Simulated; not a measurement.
# ClFH4OW: molecular dynamics

The plan is to follow the molecule's vibrations and see whether its bonds hold. The start is relaxed first. Runs: 150 steps of 0.25 fs under a Langevin thermostat at 300 K; 150 steps of 1 fs at constant energy, with velocities drawn for 300 K.

All numbers below are computed with an electronic-structure code (RKS PBE0/def2-SVP).

## Step 1: The structure to begin with

Bond lengths: W1–H2 1.720 Å, W1–H3 1.720 Å, W1–H4 1.720 Å, W1–Cl5 2.390 Å, W1–O6 1.940 Å, O6–H7 1.010 Å, W1–F8 1.850 Å. Angles (14 of 16 angles, heavy atoms first): Cl5–W1–O6 90.0°, Cl5–W1–F8 90.0°, O6–W1–F8 90.0°, H2–W1–Cl5 90.0°, H2–W1–O6 90.0°, H2–W1–F8 180.0°, H3–W1–Cl5 180.0°, H3–W1–O6 90.0°, H3–W1–F8 90.0°, H4–W1–Cl5 90.0°, H4–W1–O6 180.0°, H4–W1–F8 90.0°, W1–O6–H7 109.5°, H2–W1–H3 90.0°.

Coordinates:

```xyz
8

W     0.0000    0.0000    0.0000
H     0.0000    0.0000    1.7200
H     1.7200    0.0000    0.0000
H     0.0000    1.7200    0.0000
Cl   -2.3900    0.0000    0.0000
O     0.0000   -1.9400    0.0000
H     0.3816   -2.2771    0.8723
F     0.0000    0.0000   -1.8500
```

## Step 2: Preparing the start

Input file input.yaml:

```yaml
crystal:
  periodic: [false, false, false]
  atoms:
    - { symbol: W, position_ang: [0.0, 0.0, 0.0] }
    - { symbol: H, position_ang: [0.0, 0.0, 1.72] }
    - { symbol: H, position_ang: [1.72, 0.0, 0.0] }
    - { symbol: H, position_ang: [0.0, 1.72, 0.0] }
    - { symbol: Cl, position_ang: [-2.39, 0.0, 0.0] }
    - { symbol: O, position_ang: [0.0, -1.94, 0.0] }
    - { symbol: H, position_ang: [0.3816, -2.2771, 0.8723] }
    - { symbol: F, position_ang: [0.0, 0.0, -1.85] }
basis:
  gaussian: { orbitals: def2-SVP }
hamiltonian:
  xc: pbe0
relax:
  f_tol: 0.02
  max_steps: 40
```

On the command line:

```bash
$ dft run input.yaml --threads 1 --pin off --max-ram 2048MiB --backend cpu --events-out ev --progress --plain --runs-dir out
```

Standard output, shortened:

```text
Warning: RAYON_NUM_THREADS=1 ignored (pool sized by the plan → 1); use --threads N
[...]
Functional definition: PBE0
[...]
1024 factors; integrals over basis functions are off by at most 1.9e-4 eV
[...]
mean field -19159.23861080 eV, -704.0890323486 hartree, gradient 5.0e-5 eV, S^2 0.000000; 0 other end points of the search recorded, 0 dependent functions left out
[...]
reference -19159.23866127 eV, -704.0890342032 hartree; 26, 26 occupied and 72, 72 virtual orbitals, 1024 factors
relax step   1: F+E_penalty+E_count = -19159.23861080 eV  Δ(F+E_penalty+E_count) = +0.000e0 eV  max|allowed force component| = 4.146e0 eV/Å  Δτ_max = 0.0000 Å  (33 SCF iters, accepted)
[...]
relax step   4: F+E_penalty+E_count = -19162.22020033 eV  Δ(F+E_penalty+E_count) = -6.991e-1 eV  max|allowed force component| = 1.961e0 eV/Å  Δτ_max = 0.1964 Å  (40 SCF iters, accepted)
[...]
relax step   7: F+E_penalty+E_count = -19162.49210354 eV  Δ(F+E_penalty+E_count) = -2.861e-2 eV  max|allowed force component| = 1.952e-1 eV/Å  Δτ_max = 0.0350 Å  (36 SCF iters, accepted)
[...]
relax step  10: F+E_penalty+E_count = -19162.49809883 eV  Δ(F+E_penalty+E_count) = -6.109e-4 eV  max|allowed force component| = 4.600e-2 eV/Å  Δτ_max = 0.0132 Å  (37 SCF iters, accepted)
[...]
relax step  11: F+E_penalty+E_count = -19162.49816007 eV  Δ(F+E_penalty+E_count) = -6.124e-5 eV  max|allowed force component| = 2.854e-2 eV/Å  Δτ_max = 0.0059 Å  (36 SCF iters, accepted)
[...]
relax step  12: F+E_penalty+E_count = -19162.49821241 eV  Δ(F+E_penalty+E_count) = -5.234e-5 eV  max|allowed force component| = 1.026e-2 eV/Å  Δτ_max = 0.0030 Å  (27 SCF iters, accepted)
1024 factors; integrals over basis functions are off by at most 6.5e-4 eV
mean field -19162.49821241 eV, -704.2088204983 hartree, gradient 2.2e-5 eV, S^2 0.000000; 1 other end points of the search recorded, 0 dependent functions left out
[...]
reference -19162.49825958 eV, -704.2088222317 hartree; 26, 26 occupied and 72, 72 virtual orbitals, 1024 factors
Total energy: -19162.49825958 eV, -704.2088222317 hartree
Atom 0 at    -0.319633    -0.257165    -0.285571 Å, force     0.000167    -0.010258     0.001816 eV/Å
Atom 1 at    -0.013342     0.082737     1.319952 Å, force    -0.000044     0.000906     0.000744 eV/Å
Atom 2 at     1.241179     0.080824     0.183718 Å, force     0.001359     0.000785     0.000356 eV/Å
Atom 3 at     0.110327     1.302455     0.109786 Å, force     0.000566    -0.000011    -0.000891 eV/Å
Atom 4 at    -2.441696     0.410732     0.260040 Å, force    -0.000237    -0.000298     0.000208 eV/Å
Atom 5 at     0.101383    -2.000986     0.236078 Å, force    -0.001494     0.008916    -0.001099 eV/Å
Atom 6 at     0.713491    -2.318364     0.910670 Å, force    -0.000662    -0.001414    -0.000696 eV/Å
Atom 7 at     0.319891     0.202668    -1.992373 Å, force     0.000346     0.001374    -0.000439 eV/Å
Dipole moment:     0.142439    -0.467073     0.199465 e Å
```

Wall time 68 s (1 thread of Arm Neoverse V2, shared host); peak memory 0.21 GiB.

The steps of the relaxation:

| step | energy from step 1 (eV) | largest force component (eV/Å) |
| --- | --- | --- |
| 1 | 0.0000 | 4.1456 |
| 2 | -1.3855 | 1.9231 |
| 3 | -2.2825 | 2.6040 |
| 4 | -2.9816 | 1.9609 |
| 5 | -3.2249 | 1.0405 |
| 6x | -3.1107 | 2.3239 |
| 7 | -3.2535 | 0.1952 |
| 8 | -3.2548 | 0.1820 |
| 9 | -3.2589 | 0.0662 |
| 10 | -3.2595 | 0.0460 |
| 11 | -3.2595 | 0.0285 |
| 12 | -3.2596 | 0.0103 |

Step 1 is the start. 1 step was tried and not accepted (6; marked x where the table lists them).

After: Bond lengths: W1–H2 1.669 Å, W1–H3 1.665 Å, W1–H4 1.665 Å, W1–Cl5 2.291 Å, W1–O6 1.868 Å, O6–H7 0.965 Å, W1–F8 1.880 Å. Angles (14 of 16 angles, heavy atoms first): Cl5–W1–O6 114.5°, Cl5–W1–F8 117.4°, O6–W1–F8 113.9°, H2–W1–Cl5 83.2°, H2–W1–O6 83.1°, H2–W1–F8 139.6°, H3–W1–Cl5 137.9°, H3–W1–O6 84.2°, H3–W1–F8 83.5°, H4–W1–Cl5 84.8°, H4–W1–O6 138.6°, H4–W1–F8 84.2°, W1–O6–H7 130.2°, H2–W1–H3 61.0°.

## Step 3: Run 1

150 steps of 0.25 fs under a Langevin thermostat at 300 K, from the relaxed start.

Input file input.yaml:

```yaml
crystal:
  periodic: [false, false, false]
  atoms:
    - { symbol: W, position_ang: [-0.319633, -0.257165, -0.285571] }
    - { symbol: H, position_ang: [-0.013342, 0.082737, 1.319952] }
    - { symbol: H, position_ang: [1.241179, 0.080824, 0.183718] }
    - { symbol: H, position_ang: [0.110327, 1.302455, 0.109786] }
    - { symbol: Cl, position_ang: [-2.441696, 0.410732, 0.26004] }
    - { symbol: O, position_ang: [0.101383, -2.000986, 0.236078] }
    - { symbol: H, position_ang: [0.713491, -2.318364, 0.91067] }
    - { symbol: F, position_ang: [0.319891, 0.202668, -1.992373] }
basis:
  gaussian: { orbitals: def2-SVP }
hamiltonian:
  xc: pbe0
md:
  timestep: 0.25
  n_steps: 150
  ensemble: nvt_langevin
  temperature: 300.0
  initial_velocities: maxwell_boltzmann
  seed: 319368
  friction: 0.005
```

On the command line:

```bash
$ dft run input.yaml --threads 1 --pin off --max-ram 2048MiB --backend cpu --events-out ev --progress --plain --runs-dir out
```

Standard output, shortened:

```text
Warning: RAYON_NUM_THREADS=1 ignored (pool sized by the plan → 1); use --threads N
[...]
[... 1 set-up line as earlier in the session ...]
[...]
1022 factors; integrals over basis functions are off by at most 5.1e-4 eV
[...]
mean field -19162.49820258 eV, -704.2088201370 hartree, gradient 3.8e-5 eV, S^2 0.000000; 0 other end points of the search recorded, 0 dependent functions left out
[...]
reference -19162.49824981 eV, -704.2088218725 hartree; 26, 26 occupied and 72, 72 virtual orbitals, 1022 factors
md step     0: t =     0.00 fs  T =   262.5 K  F+E_penalty+E_count = -19162.49820258 eV  E_kin = 0.271446 eV  (31 SCF iters)
[...]
md step    18: t =     4.50 fs  T =   128.3 K  F+E_penalty+E_count = -19162.37580056 eV  E_kin = 0.132700 eV  (37 SCF iters)
[...]
md step    36: t =     9.00 fs  T =   122.8 K  F+E_penalty+E_count = -19162.38274872 eV  E_kin = 0.126989 eV  (35 SCF iters)
[...]
md step    54: t =    13.50 fs  T =   169.5 K  F+E_penalty+E_count = -19162.41975530 eV  E_kin = 0.175312 eV  (37 SCF iters)
[...]
md step    72: t =    18.00 fs  T =   156.8 K  F+E_penalty+E_count = -19162.43166912 eV  E_kin = 0.162117 eV  (37 SCF iters)
md step    73: t =    18.25 fs  T =   154.8 K  F+E_penalty+E_count = -19162.42378875 eV  E_kin = 0.160079 eV  (37 SCF iters)
md step    74: t =    18.50 fs  T =   148.0 K  F+E_penalty+E_count = -19162.41620003 eV  E_kin = 0.153045 eV  (37 SCF iters)
```

## Step 4: More of the same log: dynamics from the start

Output, continued, shortened:

```text
md step    75: t =    18.75 fs  T =   139.7 K  F+E_penalty+E_count = -19162.40907613 eV  E_kin = 0.144493 eV  (37 SCF iters)
[...]
md step    94: t =    23.50 fs  T =   152.7 K  F+E_penalty+E_count = -19162.41949786 eV  E_kin = 0.157941 eV  (35 SCF iters)
[...]
md step   113: t =    28.25 fs  T =   109.9 K  F+E_penalty+E_count = -19162.37877186 eV  E_kin = 0.113600 eV  (37 SCF iters)
[...]
md step   132: t =    33.00 fs  T =   154.4 K  F+E_penalty+E_count = -19162.43515353 eV  E_kin = 0.159697 eV  (36 SCF iters)
[...]
md step   149: t =    37.25 fs  T =   110.5 K  F+E_penalty+E_count = -19162.39443646 eV  E_kin = 0.114317 eV  (36 SCF iters)
[...]
md step   150: t =    37.50 fs  T =   113.7 K  F+E_penalty+E_count = -19162.39828277 eV  E_kin = 0.117608 eV  (32 SCF iters)
Total energy: -19162.39833051 eV, -704.2051499061 hartree
Atom 0 at    -0.329066    -0.271095    -0.270403 Å, force    -0.149555    -0.070132     0.609444 eV/Å
Atom 1 at    -0.047572    -0.145112     1.369234 Å, force    -0.146499     0.009556     0.199753 eV/Å
Atom 2 at     1.166989    -0.104109     0.361725 Å, force     0.672398    -0.062319    -0.080537 eV/Å
Atom 3 at     0.287291     1.177388     0.380248 Å, force    -0.480048    -0.286066    -0.484361 eV/Å
Atom 4 at    -2.437019     0.415903     0.258096 Å, force    -0.202928     0.088224     0.157159 eV/Å
Atom 5 at     0.010336    -2.086886     0.016608 Å, force    -0.701287     0.342997    -0.555891 eV/Å
Atom 6 at     0.564372    -2.486601     0.674782 Å, force     0.561857    -0.388179     0.554589 eV/Å
Atom 7 at     0.304222     0.313650    -1.919726 Å, force     0.446062     0.365920    -0.400156 eV/Å
Dipole moment:     0.148920    -0.451258     0.147957 e Å
```

Wall time 12 min (1 thread of Arm Neoverse V2, shared host); peak memory 0.21 GiB.

## Step 5: What the atoms did

One step in 8; energies are changes from step 0:

| time (fs) | T (K) | potential energy change (meV/atom) |
| --- | --- | --- |
| 0.0 | 262 | 0.0 |
| 2.0 | 216 | 6.6 |
| 4.0 | 135 | 14.9 |
| 6.0 | 146 | 13.8 |
| 8.0 | 134 | 13.2 |
| 10.0 | 119 | 15.8 |
| 12.0 | 114 | 15.2 |
| 14.0 | 186 | 7.7 |
| 16.0 | 217 | 3.0 |
| 18.0 | 157 | 8.3 |
| 20.0 | 125 | 14.0 |
| 22.0 | 156 | 11.1 |
| 24.0 | 156 | 10.3 |
| 26.0 | 129 | 14.0 |
| 28.0 | 109 | 15.2 |
| 30.0 | 136 | 10.1 |
| 32.0 | 171 | 6.5 |
| 34.0 | 133 | 10.4 |
| 36.0 | 95 | 14.1 |
| 37.5 | 114 | 12.5 |

time (fs), T (K) and a bar:
```
      0.0        262 ##############################
      1.8        229 ########################
      3.2        152 ##########
      5.0        143 #########
      6.5        142 ########
      8.2        132 #######
      9.8        120 #####
     11.5         96 
     13.0        150 ##########
     14.8        211 #####################
     16.2        213 #####################
     18.0        157 ###########
     19.5        125 #####
     21.2        137 ########
     22.8        168 #############
     24.5        153 ##########
     26.0        129 ######
     27.8        114 ####
     29.2        113 ###
     31.0        160 ############
     32.5        151 ##########
     34.2        121 #####
     35.8         95 
     37.5        114 ###
```

## Step 6: Positions and forces

Extended XYZ, with forces in eV/Å:

```xyz
8
time_fs=4.8 T=135 dE=0.1218
W    -0.321   -0.258   -0.281   -0.383    0.513   -0.968
H     0.087    0.069    1.268   -0.319    0.025    0.682
H     1.142    0.105    0.254    1.302    0.085   -0.021
H     0.141    1.325    0.152   -0.281   -0.452   -0.242
Cl   -2.433    0.406    0.259   -0.257    0.102    0.138
O     0.086   -2.006    0.207    0.231   -0.339    0.106
H     0.720   -2.394    0.829   -0.178    0.158   -0.088
F     0.325    0.223   -2.000   -0.113   -0.093    0.393
8
time_fs=9.5 T=118 dE=0.1211
W    -0.323   -0.259   -0.278    1.692    0.722    0.073
H     0.110    0.059    1.321   -0.556   -0.180   -0.157
H     1.245    0.135    0.311   -0.513   -0.426   -0.709
H     0.131    1.270    0.166   -0.080    0.273   -0.027
Cl   -2.426    0.402    0.261   -0.335    0.092    0.101
O     0.073   -2.014    0.177   -0.025   -0.319   -0.137
H     0.706   -2.427    0.770    0.102    0.011    0.213
F     0.329    0.242   -2.000   -0.285   -0.173    0.643
8
time_fs=14.0 T=186 dE=0.0618
W    -0.323   -0.261   -0.276    1.189    0.361   -0.427
H     0.034    0.024    1.346   -0.259   -0.106   -0.206
H     1.268    0.082    0.264   -0.582   -0.244   -0.424
H     0.099    1.261    0.176    0.139    0.418    0.133
Cl   -2.422    0.400    0.264   -0.364    0.093    0.106
O     0.063   -2.025    0.144    0.395   -0.565    0.335
H     0.693   -2.441    0.757   -0.262    0.208   -0.174
F     0.327    0.257   -1.992   -0.255   -0.166    0.658
8
time_fs=18.8 T=140 dE=0.0891
W    -0.323   -0.264   -0.274   -1.193    0.175   -1.683
H    -0.084   -0.031    1.339    0.334    0.071    0.412
H     1.205   -0.023    0.171    0.997    0.359    0.558
H     0.067    1.320    0.219    0.131   -0.546   -0.106
Cl   -2.423    0.399    0.264   -0.368    0.112    0.149
O     0.052   -2.046    0.111   -0.089    0.119   -0.083
H     0.661   -2.425    0.745    0.239   -0.237    0.278
F     0.318    0.269   -1.978   -0.050   -0.054    0.475
8
time_fs=23.5 T=153 dE=0.0787
W    -0.324   -0.266   -0.274   -0.270   -0.292   -0.319
H    -0.141   -0.093    1.397    0.375    0.094   -0.212
H     1.280   -0.063    0.192   -0.243    0.229    0.228
H     0.055    1.298    0.239    0.247   -0.376    0.027
Cl   -2.427    0.404    0.260   -0.251    0.044    0.044
O     0.044   -2.067    0.083    0.292    0.158    0.421
H     0.648   -2.428    0.755   -0.254    0.041   -0.296
F     0.310    0.281   -1.956    0.102    0.101    0.108
8
time_fs=28.0 T=109 dE=0.1217
W    -0.326   -0.267   -0.273    0.338   -1.390    0.510
H    -0.147   -0.146    1.426    0.275    0.156   -0.494
H     1.320   -0.051    0.265   -1.021   -0.026   -0.230
H     0.094    1.215    0.261    0.347    0.531    0.358
Cl   -2.430    0.407    0.257   -0.171    0.027   -0.006
O     0.036   -2.086    0.061   -0.383    0.733   -0.275
H     0.611   -2.434    0.739    0.348   -0.305    0.355
F     0.305    0.291   -1.937    0.267    0.275   -0.217
8
time_fs=32.8 T=154 dE=0.0590
W    -0.328   -0.269   -0.272   -0.446   -0.905    0.291
H    -0.115   -0.176    1.379    0.187    0.207    0.219
H     1.202   -0.066    0.318    0.278   -0.032   -0.020
H     0.204    1.202    0.329   -0.186   -0.089   -0.109
Cl   -2.434    0.411    0.257   -0.216    0.074    0.098
O     0.023   -2.092    0.037    0.276    0.127    0.574
H     0.595   -2.462    0.740   -0.388    0.196   -0.569
F     0.303    0.302   -1.923    0.495    0.422   -0.484
8
time_fs=37.5 T=114 dE=0.0999
W    -0.329   -0.271   -0.270   -0.150   -0.070    0.609
H    -0.048   -0.145    1.369   -0.146    0.010    0.200
H     1.167   -0.104    0.362    0.672   -0.062   -0.081
H     0.287    1.177    0.380   -0.480   -0.286   -0.484
Cl   -2.437    0.416    0.258   -0.203    0.088    0.157
O     0.010   -2.087    0.017   -0.701    0.343   -0.556
H     0.564   -2.487    0.675    0.562   -0.388    0.555
F     0.304    0.314   -1.920    0.446    0.366   -0.400
```

On run 1: Against a set 300 K the second half averages 133 K with a spread of 22 K; 12 meV/atom has gone into potential energy, and a thermostat that acts over some 200 fs has not made it up in 38 fs. The bonding pattern survives the run.

(Continued in part 2 of 2.)
